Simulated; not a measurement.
# B3Ir2: what a guessed cell relaxes into

The task: take a trial cell of B3Ir2 to zero force and stress.

Computed with an electronic-structure code (DFT PBE, scalar-relativistic, plane waves, PAW, unless a step's input says otherwise).

2 further runs of the same task are left out: 1 that didn't finish, 1 set aside as unsound or not needed.

**1. The starting structure**

Symmetry: Pmmm, No. 47, orthorhombic system. Conventional cell: a = 2.739 Å, b = 3.854 Å, c = 4.753 Å, α = 90.00°, β = 90.00°, γ = 90.00°. B (site symmetry mm2) has 1 B at 1.51 Å and 1 Ir at 1.62 Å as nearest neighbours. B (site symmetry mmm) has 2 Ir at 1.37 Å as nearest neighbours. Around Ir (site symmetry mmm) lie 2 Ir at 1.93 Å and 4 B at 2.36 Å. Around Ir (site symmetry mmm) lie 4 B at 1.37 to 1.62 Å.

As a file:

```
CELL_PARAMETERS angstrom
2.73947 0.00000 0.00000
0.00000 3.85414 0.00000
0.00000 0.00000 4.75342
ATOMIC_POSITIONS crystal
B 0.50000 0.50000 0.84104
B 0.50000 0.50000 0.15896
B 0.00000 0.50000 0.50000
Ir 0.50000 0.00000 0.50000
Ir 0.50000 0.50000 0.50000
```

A structure generator made this guess: random cell by space group and Wyckoff sites (Pmmm, No. 47). The dimensions are guesses.

**2. Probe: one point on a coarse mesh**

input.yaml

```yaml
crystal:
  lattice:
    - [2.73947258, 0.0, 0.0]
    - [0.0, 3.85414407, 0.0]
    - [0.0, 0.0, 4.75341725]
  atoms:
    - { symbol: B, position: [0.5, 0.5, 0.84104138] }
    - { symbol: B, position: [0.5, 0.5, 0.15895862] }
    - { symbol: B, position: [0.0, 0.5, 0.5] }
    - { symbol: Ir, position: [0.5, 0.0, 0.5] }
    - { symbol: Ir, position: [0.5, 0.5, 0.5] }
basis:
  ecutwfc: 420
kpoints:
  mp_grid: { grid: [6, 4, 4] }
hamiltonian:
  xc: pbe
scf:
  occupations: { method: gaussian, width: 0.1 }
  lower_state_search: "off"
output:
  forces: true
  stress: true
  eigenvalues: true
```

The run is started by

```bash
> dft run input.yaml --threads 1 --pin off --max-ram 2560MiB --backend cpu --events-out ev --progress --plain --runs-dir out
```

Output (excerpt; [...] marks lines left out):

```text
Warning: RAYON_NUM_THREADS=1 ignored (pool sized by the plan → 1); use --threads N
[...]
Pseudopotentials: kind: paw
Pseudopotential: B, paw, valence charge 3, recommended cutoff 420 eV (normal), B.paw
Pseudopotential: Ir, paw, valence charge 17, recommended cutoff 420 eV (normal), Ir.paw
Functional definition: PBE
[...]
Crystal: 5 atoms, lattice volume = 50.188 Å³
Basis set: ecut = 420 eV, 979 PW (Γ), exchange–correlation on 40×54×64 points (8 copies of the dense FFT grid, shifted against one another)
Bands: 27, of which v1, the nominal top of the filled ones, is band 22 counted from 1 (21 counted from 0)
Symmetry: 8 space group operations
Space group: Pmmm (ITA 47), of the structure as read, at distance tolerance 3.7e-5 Å
[...]
SCF converged after 8 iterations
Free energy (F): -24290.795834 eV
[...]
E sigma→0 (E₀):  -24290.790409 eV
Entropy (-TS):   -0.010849 eV (-2.170 meV/atom)
Fermi energy:    18.805219 eV
[...]
--- Forces (eV/Å), atoms counted from 1 ---
  atom   1  B      0.00000000     0.00000000    18.50241007
  atom   2  B      0.00000000     0.00000000   -18.50241007
  atom   3  B     -0.00000000     0.00000000     0.00000000
  atom   4  Ir    -0.00000000     0.00000000     0.00000000
  atom   5  Ir     0.00000000     0.00000000     0.00000000
[...]
--- Stress (GPa, compression-positive) ---
      449.273477       0.000000       0.000000
        0.000000     416.136809       0.000000
        0.000000       0.000000     224.507391
  P = ⅓ Tr σ = 363.3059 GPa (3633.059 kbar)
--- Band table (eV; the first three rows and the last of 36) ---
[... band rows left out ...]
[...]
```

Run time: 1.5 s. Hardware: 1 thread of Intel Xeon 6975P-C (Granite Rapids), shared host; peak memory 0.36 GiB.

Read-out: pressure 363.3 GPa, largest force 18.50 eV/Å, gap on this mesh none (metal). A cheap, loose relaxation comes first.

**3. A loose first relaxation**

Edit input.yaml of step 2 so:

```diff
@@ -24 +24,6 @@
   eigenvalues: true
+relax:
+  adjacent_minimum: "off"
+  f_tol: 0.04
+  max_steps: 70
+  cell: { stress_tol: 0.4 }
```

The run is started by

```bash
> dft run input.yaml --threads 1 --pin off --max-ram 2560MiB --backend cpu --events-out ev --progress --plain --runs-dir out
```

Output:

```text
Warning: RAYON_NUM_THREADS=1 ignored (pool sized by the plan → 1); use --threads N
Engine: dft, x86_64-unknown-linux-gnu
[... 4 set-up lines as earlier in the session ...]
  parameter kappa = 0.804
  parameter beta = 0.06672455060314922
  exchange = pbe_x(kappa = kappa, mu = beta*pi^2/3)
  correlation = pbe_c(beta = beta)
Crystal: 5 atoms, lattice volume = 50.188 Å³
Basis set: ecut = 420 eV, 979 PW (Γ), exchange–correlation on 40×54×64 points (8 copies of the dense FFT grid, shifted against one another)
Bands: 27, of which v1, the nominal top of the filled ones, is band 22 counted from 1 (21 counted from 0)
[... 2 set-up lines as earlier in the session ...]
k-points: 36 of 96
Non-local potential: B, projectors of the file, l = 0: 2, l = 1: 2, l = 2: 1
Non-local potential: Ir, projectors of the file, l = 0: 3, l = 1: 2, l = 2: 2, l = 3: 1
PAW form: soft (Blöchl's): semilocal exchange-correlation on the pseudo side does not see the compensation charge
PAW one-centre angular grid: B, 110 points (default); XC on 64 Gauss nodes
PAW one-centre angular grid: Ir, 590 points (default); XC on 64 Gauss nodes
Initial density: superposition of atomic densities (neutral atoms: chi_scale 0, normalization atom), corrected by the library's trained network
Initial wavefunctions: pseudopotential atomic-orbital guess
Functional: x = pbe(κ = 0.804, μ = 0.2195149727645171), c = pbe(β = 0.06672455060314922)
SCF iter   1: F=—  HF=-24291.690218 eV  |F-HF|=—  |Δ(HF+E_count)|=         —  Δρ=7.63e-2  dr2=3.83e0  ethr=1.77e-3  ⟨swp⟩=7.3  Hψ=5005  notcnv=0
preconditioner: auto → LDOS  [metal: Δε(μ)=0.033 eV  Ē_g=10.897 eV  σ=0.100 eV  W_gap=0.18  n_scr=16 (ndim 8)  ℏωp=27.2 eV  f_vac=0.067  D(μ)=2.31/eV (n_scr^D=20)  β→1.0]
SCF iter   2: F=—  HF=-24290.836479 eV  |F-HF|=—  |Δ(HF+E_count)|=   8.54e-1  Δρ=2.92e-2  dr2=1.77e-1  ethr=1.77e-3  ⟨swp⟩=3.0  Hψ=2353  notcnv=0  defer=29
SCF iter   3: F=—  HF=-24290.813263 eV  |F-HF|=—  |Δ(HF+E_count)|=   2.32e-2  Δρ=1.13e-2  dr2=5.51e-2  ethr=4.12e-4  ⟨swp⟩=2.0  Hψ=2143  notcnv=0  defer=33
SCF iter   4: F=—  HF=-24290.795825 eV  |F-HF|=—  |Δ(HF+E_count)|=   1.74e-2  Δρ=1.68e-3  dr2=9.30e-4  ethr=1.28e-4  ⟨swp⟩=2.0  Hψ=1621  notcnv=0  defer=33
SCF iter   5: F=—  HF=-24290.795839 eV  |F-HF|=—  |Δ(HF+E_count)|=   1.38e-5  Δρ=3.66e-4  dr2=4.80e-5  ethr=2.16e-6  ⟨swp⟩=2.6  Hψ=1705  notcnv=0  defer=33
SCF iter   6: F=—  HF=-24290.795832 eV  |F-HF|=—  |Δ(HF+E_count)|=   6.14e-6  Δρ=1.27e-4  dr2=8.40e-6  ethr=1.12e-7  ⟨swp⟩=2.0  Hψ=1469  notcnv=0  defer=33
SCF iter   7: F=—  HF=-24290.795834 eV  |F-HF|=—  |Δ(HF+E_count)|=   1.13e-6  Δρ=2.92e-5  dr2=2.68e-7  ethr=1.95e-8  ⟨swp⟩=2.1  Hψ=1262  notcnv=0  defer=33
SCF iter   8: F=-24290.795834 eV  HF=-24290.795834 eV  |F-HF|=1.56e-8  |Δ(HF+E_count)|=   1.38e-7  Δρ=7.66e-6  dr2=2.79e-8  ethr=2.33e-10  ⟨swp⟩=10.8  Hψ=4565  notcnv=0
SCF 1 converged in 8 iterations: F = -24290.795834 eV  dr2 = 2.79e-8
relax step   1: F+E_penalty+E_count = -24290.79583368 eV  Δ(F+E_penalty+E_count) = +0.000e0 eV  max|allowed force component| = 1.850e1 eV/Å  Δτ_max = 0.0000 Å  P = +363.306 GPa  Ω = 50.188 Å³  (8 SCF iters, dr2 threshold 1.00e-7 eV, accepted)
Crystal: 5 atoms, lattice volume = 56.196 Å³
Basis set: ecut = 420 eV, 1109 PW (Γ), exchange–correlation on 40×54×64 points (8 copies of the dense FFT grid, shifted against one another)
Initial density: handed on by an earlier stage of this run
Initial wavefunctions: those handed on with the density
iter 1 solved again at ethr=1.74e-3 eV; its pass at ethr=3.10e-3 eV (dr2=7.47e-1 eV) is discarded
SCF iter   1: F=—  HF=-24304.273205 eV  |F-HF|=—  |Δ(HF+E_count)|=         —  Δρ=2.55e-2  dr2=7.46e-1  ethr=1.74e-3  ⟨swp⟩=1.0  Hψ=5724  notcnv=0
preconditioner: auto → LDOS  [metal: Δε(μ)=0.034 eV  Ē_g=9.825 eV  σ=0.100 eV  W_gap=0.19  n_scr=16 (ndim 8)  ℏωp=25.7 eV  f_vac=0.092  D(μ)=1.96/eV (n_scr^D=10)  β→1.0]
SCF iter   2: F=—  HF=-24304.118895 eV  |F-HF|=—  |Δ(HF+E_count)|=   1.54e-1  Δρ=1.32e-2  dr2=1.14e-1  ethr=1.74e-3  ⟨swp⟩=3.1  Hψ=1726  notcnv=0
SCF iter   3: F=—  HF=-24304.099652 eV  |F-HF|=—  |Δ(HF+E_count)|=   1.92e-2  Δρ=3.01e-3  dr2=6.71e-3  ethr=2.66e-4  ⟨swp⟩=2.1  Hψ=1814  notcnv=0  defer=26
SCF iter   4: F=—  HF=-24304.098713 eV  |F-HF|=—  |Δ(HF+E_count)|=   9.39e-4  Δρ=7.94e-4  dr2=4.05e-4  ethr=1.56e-5  ⟨swp⟩=2.0  Hψ=1428  notcnv=0  defer=26
SCF iter   5: F=—  HF=-24304.098638 eV  |F-HF|=—  |Δ(HF+E_count)|=   7.52e-5  Δρ=2.00e-4  dr2=1.69e-5  ethr=9.41e-7  ⟨swp⟩=2.1  Hψ=1307  notcnv=0  defer=26
SCF iter   6: F=—  HF=-24304.098639 eV  |F-HF|=—  |Δ(HF+E_count)|=   7.90e-7  Δρ=5.59e-5  dr2=1.66e-6  ethr=3.92e-8  ⟨swp⟩=2.2  Hψ=1361  notcnv=0  defer=26
SCF iter   7: F=-24304.098639 eV  HF=-24304.098639 eV  |F-HF|=7.05e-9  |Δ(HF+E_count)|=   4.34e-7  Δρ=1.31e-5  dr2=7.05e-8  ethr=1.16e-9  ⟨swp⟩=9.2  Hψ=4376  notcnv=0
SCF 2 converged in 7 iterations: F = -24304.098639 eV  dr2 = 7.05e-8
relax step   2: F+E_penalty+E_count = -24304.09863907 eV  Δ(F+E_penalty+E_count) = -1.330e1 eV  max|allowed force component| = 9.586e0 eV/Å  Δτ_max = 0.0470 Å  P = +238.983 GPa  Ω = 56.196 Å³  energy of the carried Pulay correction = -1.160e-2 eV  (7 SCF iters, dr2 threshold 5.00e-7 eV, accepted)
Crystal: 5 atoms, lattice volume = 62.443 Å³
Basis set: ecut = 420 eV, 1191 PW (Γ), exchange–correlation on 40×54×64 points (8 copies of the dense FFT grid, shifted against one another)
iter 1 solved again at ethr=9.16e-4 eV; its pass at ethr=3.10e-3 eV (dr2=3.94e-1 eV) is discarded
SCF iter   1: F=—  HF=-24312.761102 eV  |F-HF|=—  |Δ(HF+E_count)|=         —  Δρ=1.84e-2  dr2=3.94e-1  ethr=9.16e-4  ⟨swp⟩=1.0  Hψ=5294  notcnv=0
preconditioner: auto → LDOS  [metal: Δε(μ)=0.095 eV  Ē_g=8.996 eV  σ=0.100 eV  W_gap=0.50  n_scr=16 (ndim 8)  ℏωp=24.4 eV  f_vac=0.102  D(μ)=2.77/eV (n_scr^D=20)  β→1.0]
SCF iter   2: F=—  HF=-24312.674001 eV  |F-HF|=—  |Δ(HF+E_count)|=   8.71e-2  Δρ=9.64e-3  dr2=6.60e-2  ethr=9.16e-4  ⟨swp⟩=2.8  Hψ=1697  notcnv=0
SCF iter   3: F=—  HF=-24312.665418 eV  |F-HF|=—  |Δ(HF+E_count)|=   8.58e-3  Δρ=2.90e-3  dr2=4.88e-3  ethr=1.54e-4  ⟨swp⟩=2.1  Hψ=1833  notcnv=0  defer=11
SCF iter   4: F=—  HF=-24312.664587 eV  |F-HF|=—  |Δ(HF+E_count)|=   8.31e-4  Δρ=8.32e-4  dr2=8.09e-4  ethr=1.13e-5  ⟨swp⟩=2.1  Hψ=1431  notcnv=0  defer=11
SCF iter   5: F=—  HF=-24312.664501 eV  |F-HF|=—  |Δ(HF+E_count)|=   8.67e-5  Δρ=2.66e-4  dr2=6.60e-5  ethr=1.88e-6  ⟨swp⟩=1.6  Hψ=1012  notcnv=0  defer=11
SCF iter   6: F=—  HF=-24312.664484 eV  |F-HF|=—  |Δ(HF+E_count)|=   1.71e-5  Δρ=6.22e-5  dr2=2.84e-6  ethr=1.54e-7  ⟨swp⟩=2.1  Hψ=1308  notcnv=0  defer=11
SCF iter   7: F=-24312.664483 eV  HF=-24312.664483 eV  |F-HF|=2.62e-8  |Δ(HF+E_count)|=   2.72e-7  Δρ=1.31e-5  dr2=9.27e-8  ethr=1.16e-9  ⟨swp⟩=8.8  Hψ=4437  notcnv=0
SCF 3 converged in 7 iterations: F = -24312.664483 eV  dr2 = 9.27e-8
relax step   3: F+E_penalty+E_count = -24312.66448332 eV  Δ(F+E_penalty+E_count) = -8.566e0 eV  max|allowed force component| = 3.214e0 eV/Å  Δτ_max = 0.0330 Å  P = +160.570 GPa  Ω = 62.443 Å³  energy of the carried Pulay correction = -2.237e-2 eV  (7 SCF iters, dr2 threshold 5.00e-7 eV, accepted)
[... from here on, the SCF cycles and remarks between the steps are left out ...]
relax step   4: F+E_penalty+E_count = -24318.42790879 eV  Δ(F+E_penalty+E_count) = -5.763e0 eV  max|allowed force component| = 7.990e-1 eV/Å  Δτ_max = 0.0102 Å  P = +107.348 GPa  Ω = 68.972 Å³  energy of the carried Pulay correction = -3.243e-2 eV  (8 SCF iters, dr2 threshold 5.00e-7 eV, accepted)
relax step   5: F+E_penalty+E_count = -24322.35536973 eV  Δ(F+E_penalty+E_count) = -3.927e0 eV  max|allowed force component| = 6.740e-5 eV/Å  Δτ_max = 0.0000 Å  P = +68.829 GPa  Ω = 75.709 Å³  energy of the carried Pulay correction = -4.174e-2 eV  (8 SCF iters, dr2 threshold 5.00e-7 eV, accepted)
relax step   6: F+E_penalty+E_count = -24324.85849630 eV  Δ(F+E_penalty+E_count) = -2.503e0 eV  max|allowed force component| = 2.867e-1 eV/Å  Δτ_max = 0.0040 Å  P = +39.321 GPa  Ω = 82.535 Å³  energy of the carried Pulay correction = -5.025e-2 eV  (8 SCF iters, dr2 threshold 5.00e-7 eV, accepted)
relax step   7: F+E_penalty+E_count = -24326.15004328 eV  Δ(F+E_penalty+E_count) = -1.292e0 eV  max|allowed force component| = 1.232e-1 eV/Å  Δτ_max = 0.0065 Å  P = +15.815 GPa  Ω = 89.165 Å³  energy of the carried Pulay correction = -5.774e-2 eV  (8 SCF iters, dr2 threshold 5.00e-7 eV, accepted)
relax step   8: F+E_penalty+E_count = -24326.45326115 eV  Δ(F+E_penalty+E_count) = -3.032e-1 eV  max|allowed force component| = 1.929e-1 eV/Å  Δτ_max = 0.0043 Å  P = +0.151 GPa  Ω = 94.220 Å³  energy of the carried Pulay correction = -6.302e-2 eV  (8 SCF iters, dr2 threshold 5.00e-7 eV, accepted)
relax step   9: F+E_penalty+E_count = -24326.45556241 eV  Δ(F+E_penalty+E_count) = -2.301e-3 eV  max|allowed force component| = 1.173e-1 eV/Å  Δτ_max = 0.0015 Å  P = +0.215 GPa  Ω = 94.081 Å³  energy of the carried Pulay correction = -6.288e-2 eV  (6 SCF iters, dr2 threshold 5.00e-7 eV, accepted)
relax step  10: F+E_penalty+E_count = -24326.45647918 eV  Δ(F+E_penalty+E_count) = -9.168e-4 eV  max|allowed force component| = 3.090e-2 eV/Å  Δτ_max = 0.0018 Å  P = -0.061 GPa  Ω = 94.239 Å³  energy of the carried Pulay correction = -6.304e-2 eV  (6 SCF iters, dr2 threshold 5.00e-7 eV, accepted)
relax step  11: F+E_penalty+E_count = -24328.26533948 eV  Δ(F+E_penalty+E_count) = -1.809e0 eV  max|allowed force component| = 7.791e-2 eV/Å  Δτ_max = 0.0000 Å  P = +20.306 GPa  Ω = 94.239 Å³  stress off target by 3.32e1 GPa  SCF on the basis re-selected at this cell (its energy is not comparable with the rows above)  (9 SCF iters)
relax step  12: F+E_penalty+E_count = -24329.00783778 eV  Δ(F+E_penalty+E_count) = -7.425e-1 eV  max|allowed force component| = 1.287e-1 eV/Å  Δτ_max = 0.0059 Å  P = +10.767 GPa  Ω = 100.491 Å³  energy of the carried Pulay correction = -4.530e-3 eV  (8 SCF iters, dr2 threshold 5.00e-7 eV, accepted)
relax step  13: F+E_penalty+E_count = -24329.35663773 eV  Δ(F+E_penalty+E_count) = -3.488e-1 eV  max|allowed force component| = 4.013e-2 eV/Å  Δτ_max = 0.0024 Å  P = +3.807 GPa  Ω = 106.682 Å³  energy of the carried Pulay correction = -1.143e-2 eV  (8 SCF iters, dr2 threshold 5.00e-7 eV, accepted)
relax step  14: F+E_penalty+E_count = -24329.41283421 eV  Δ(F+E_penalty+E_count) = -5.620e-2 eV  max|allowed force component| = 4.160e-2 eV/Å  Δτ_max = 0.0043 Å  P = -0.853 GPa  Ω = 112.179 Å³  energy of the carried Pulay correction = -1.808e-2 eV  (8 SCF iters, dr2 threshold 5.00e-7 eV, accepted)
relax step  15: F+E_penalty+E_count = -24329.42072316 eV  Δ(F+E_penalty+E_count) = -7.889e-3 eV  max|allowed force component| = 2.197e-3 eV/Å  Δτ_max = 0.0012 Å  P = +0.008 GPa  Ω = 110.983 Å³  energy of the carried Pulay correction = -1.668e-2 eV  (7 SCF iters, dr2 threshold 5.00e-7 eV, accepted)
Basis set: ecut = 420 eV, 2187 PW (Γ), exchange–correlation on 54×72×80 points (8 copies of the dense FFT grid, shifted against one another)
iter 1 solved again at ethr=4.57e-7 eV; its pass at ethr=3.10e-3 eV (dr2=1.97e-4 eV) is discarded
SCF iter   1: F=—  HF=-24329.433970 eV  |F-HF|=—  |Δ(HF+E_count)|=         —  Δρ=6.66e-4  dr2=6.12e-5  ethr=4.57e-7  ⟨swp⟩=3.1  Hψ=6490  notcnv=0
preconditioner: auto → LDOS  [metal: Δε(μ)=0.010 eV  Ē_g=5.598 eV  σ=0.100 eV  W_gap=0.05  n_scr=28 (ndim 8)  ℏωp=18.3 eV  f_vac=0.197  D(μ)=7.86/eV (n_scr^D=86)  β→1.0]
SCF iter   2: F=—  HF=-24329.439985 eV  |F-HF|=—  |Δ(HF+E_count)|=   6.02e-3  Δρ=1.44e-4  dr2=1.69e-5  ethr=1.42e-7  ⟨swp⟩=2.8  Hψ=1546  notcnv=0
SCF iter   3: F=—  HF=-24329.439980 eV  |F-HF|=—  |Δ(HF+E_count)|=   5.10e-6  Δρ=1.20e-4  dr2=1.18e-5  ethr=3.93e-8  ⟨swp⟩=2.0  Hψ=1501  notcnv=0
SCF iter   4: F=—  HF=-24329.439982 eV  |F-HF|=—  |Δ(HF+E_count)|=   2.36e-6  Δρ=3.42e-5  dr2=1.17e-6  ethr=2.73e-8  ⟨swp⟩=1.2  Hψ=980  notcnv=0
SCF iter   5: F=—  HF=-24329.439982 eV  |F-HF|=—  |Δ(HF+E_count)|=   1.73e-7  Δρ=1.32e-5  dr2=2.06e-7  ethr=2.72e-9  ⟨swp⟩=1.8  Hψ=1031  notcnv=0
SCF iter   6: F=—  HF=-24329.439982 eV  |F-HF|=—  |Δ(HF+E_count)|=  8.80e-10  Δρ=4.03e-6  dr2=3.62e-8  ethr=4.80e-10  ⟨swp⟩=1.8  Hψ=1042  notcnv=0
SCF iter   7: F=—  HF=-24329.439982 eV  |F-HF|=—  |Δ(HF+E_count)|=   2.48e-9  Δρ=1.58e-6  dr2=5.75e-9  ethr=8.42e-11  ⟨swp⟩=1.0  Hψ=973  notcnv=0
SCF iter   8: F=-24329.439982 eV  HF=-24329.439982 eV  |F-HF|=6.55e-11  |Δ(HF+E_count)|=   2.85e-9  Δρ=3.19e-7  dr2=1.80e-10  ethr=7.44e-12  ⟨swp⟩=4.4  Hψ=3269  notcnv=0
SCF 16 converged in 8 iterations: F = -24329.439982 eV  dr2 = 1.80e-10
relax step  16: F+E_penalty+E_count = -24329.43998222 eV  Δ(F+E_penalty+E_count) = -1.926e-2 eV  max|allowed force component| = 5.773e-4 eV/Å  Δτ_max = 0.0000 Å  P = +0.126 GPa  Ω = 110.983 Å³  stress off target by 3.11e-1 GPa  SCF on the basis re-selected at this cell (its energy is not comparable with the rows above)  (8 SCF iters)
basis re-selected at this cell: Δ(F+E_penalty+E_count) = -1.926e-2 eV, ΔP = +0.118 GPa vs the last step (what re-selecting the basis moved, of the pressure what is left beyond the Pulay correction that the steps carried, after the strain that the cell walked since its last selection, with what the two solves' SCF thresholds leave and, on support functions, any second-order correction that the steps lacked; it is no measure of the basis error at this ecutwfc). The dense FFT grid was sized anew with the basis: this SCF ran on 27×36×40 points, the steps before it on 25×32×40, so part of this shift can come from that change (see relax.cell in the input reference). This SCF's stress stands 3.11e-1 GPa from its target on what of the cell is left free (relax.cell.stress_tol is 4.00e-1 GPa) and its largest allowed force component is 5.77e-4 eV/Å (relax.f_tol is 4.00e-2 eV/Å): within both
SCF converged after 8 iterations
Free energy (F): -24329.439982 eV
Harris-Foulkes:  -24329.439982 eV  (|F-HF|=6.55e-11)
Internal energy: -24329.400742 eV  (E = F + TS)
E sigma→0 (E₀):  -24329.420362 eV
Entropy (-TS):   -0.039240 eV (-7.848 meV/atom)
Fermi energy:    5.595347 eV
--- Per-component energies (eV) ---
  E_band       = -817.025733
  E_kinetic    = 1362.638742
  E_local      = -6293.523397  (includes V_loc(G=0)·N_el)
  E_nonlocal   = 188.450565
  E_hartree    = 2547.682103
  E_xc         = -619.685222
  E_vxc        = -697.314042  (∫ρ·V_xc dr)
  E_paw        = -18683.015045  (= ΣΔE_a)
  E_vpaw       = -472.642068  (= ΣTr[D̂ρ^β])
  E_aug_tail   = 0.000129  (compensation charges beyond the density's cutoff)
  E_ewald      = -2831.948617
  E_smearing   = -0.039240  (= −TS)
  E_closure    = -0.000000  (closes the sum)
  Σ components = -24329.439982   (vs F -24329.439982, Δ=0.00e0)
--- Forces (eV/Å), atoms counted from 1 ---
  atom   1  B     -0.00000000     0.00000000    -0.00057732
  atom   2  B      0.00000000    -0.00000000     0.00057732
  atom   3  B     -0.00000000     0.00000000     0.00000000
  atom   4  Ir     0.00000000    -0.00000000     0.00000000
  atom   5  Ir    -0.00000000     0.00000000     0.00000000
  max |Σ_I F_I| component: 5.06e-28 eV/Å
--- Stress (GPa, compression-positive) ---
        0.311182      -0.000000      -0.000000
       -0.000000       0.016594       0.000000
       -0.000000       0.000000       0.049163
  P = ⅓ Tr σ = 0.1256 GPa (1.256 kbar)
--- Band table (eV; the first three rows and the last of 36) ---
  k-point 0: bands = ["-87.5145", "-85.5397", "-44.5130", "-44.5041", "-44.4495", "-42.8485", "-42.1329", "-42.1119", "-3.9473", "-2.2643", "-0.7532", "0.2425", "0.7787", "1.3153", "1.6504", "1.8263", "4.1630", "4.4159", "4.5593", "5.0406", "5.3624", "6.1378", "6.2434", "6.7753", "7.4229", "8.1711", "10.7992"]
  k-point 1: bands = ["-87.5145", "-85.5397", "-44.5130", "-44.5041", "-44.4495", "-42.8485", "-42.1329", "-42.1119", "-3.7378", "-2.3001", "-0.8617", "-0.7052", "0.6663", "1.3161", "1.6934", "2.8816", "4.4386", "4.5672", "4.9293", "5.1012", "5.3575", "6.0970", "6.2434", "6.8114", "7.3611", "8.2223", "10.3712"]
  k-point 2: bands = ["-87.5145", "-85.5397", "-44.5130", "-44.5041", "-44.4495", "-42.8485", "-42.1329", "-42.1119", "-3.4216", "-2.4190", "-1.4923", "-0.7393", "0.5666", "1.3168", "1.5793", "3.7487", "4.4586", "5.0491", "5.1661", "5.3326", "5.3525", "6.0173", "6.2434", "6.8653", "7.2634", "8.4090", "9.5108"]
  k-point 35: bands = ["-87.5139", "-85.5406", "-44.5114", "-44.4457", "-44.3180", "-43.0621", "-42.1372", "-42.1135", "-2.0859", "-1.7708", "-0.5531", "-0.1495", "0.3975", "1.1184", "1.4555", "2.4038", "2.9602", "3.3759", "4.6745", "4.8235", "4.8624", "5.7627", "5.9976", "6.1329", "6.5560", "8.3909", "9.7402"]
--- Relaxed structure (14 steps of the walk, 14 accepted, 2 SCFs on fresh bases) ---
  F+E_penalty+E_count = -24329.43998222 eV   max|allowed force component| = 5.773e-4 eV/Å   (the final SCF, on the basis selected at the relaxed cell)
  cell:  # Å, volume = 110.9832 Å³
    - [4.027598131498901, 0.0, 0.0]
    - [0.0, 4.917923367101017, 0.0]
    - [0.0, 0.0, 5.603112349438802]
  atoms:
    - { symbol: B, position: [0.5, 0.5000000000000001, 0.8538252391403984] }
    - { symbol: B, position: [0.5, 0.5000000000000001, 0.14617476085960154] }
    - { symbol: B, position: [3.075753912709051e-35, 0.5000000000000001, 0.5000000000000001] }
    - { symbol: Ir, position: [0.5, -2.037949127437876e-91, 0.5000000000000001] }
    - { symbol: Ir, position: [0.5, 0.5000000000000001, 0.5000000000000001] }
```

Wall time 31 s (1 thread of Intel Xeon 6975P-C (Granite Rapids), shared host); peak memory 0.46 GiB.

Relaxation path:

```csv
step,energy from step 1 (eV/cell),largest force component (eV/Å),pressure (GPa),volume (Å³)
1,0.0000,18.5024,363.31,50.19
2,-13.3028,9.5864,238.98,56.20
3,-21.8686,3.2137,160.57,62.44
4,-27.6321,0.7990,107.35,68.97
5,-31.5595,0.0001,68.83,75.71
6,-34.0627,0.2867,39.32,82.53
7,-35.3542,0.1232,15.81,89.17
8,-35.6574,0.1929,0.15,94.22
9,-35.6597,0.1173,0.21,94.08
10,-35.6606,0.0309,-0.06,94.24
11,-37.4695,0.0779,20.31,94.24
12,-38.2120,0.1287,10.77,100.49
13,-38.5608,0.0401,3.81,106.68
14,-38.6170,0.0416,-0.85,112.18
15,-38.6249,0.0022,0.01,110.98
16,-38.6441,0.0006,0.13,110.98
```

Step 1 is the start. Steps 11, 16 each repeat the geometry before them on a plane-wave basis chosen anew, so the energy can jump there without any move.

|  | before | after | change |
| --- | --- | --- | --- |
| a (Å) | 2.739 | 4.028 | +47.0 % |
| b (Å) | 3.854 | 4.918 | +27.6 % |
| c (Å) | 4.753 | 5.603 | +17.9 % |
| volume (Å³/atom) | 10.04 | 22.20 | +121.1 % |
| shortest distance (Å) | 1.370 | 1.638 | +19.6 % |
| space group (0.01 Å) | Pmmm | Pmmm | same |

Forces and stress were held to the start's 8 operations: a distortion of lower symmetry was not tested.

[end of part 1 of 3]
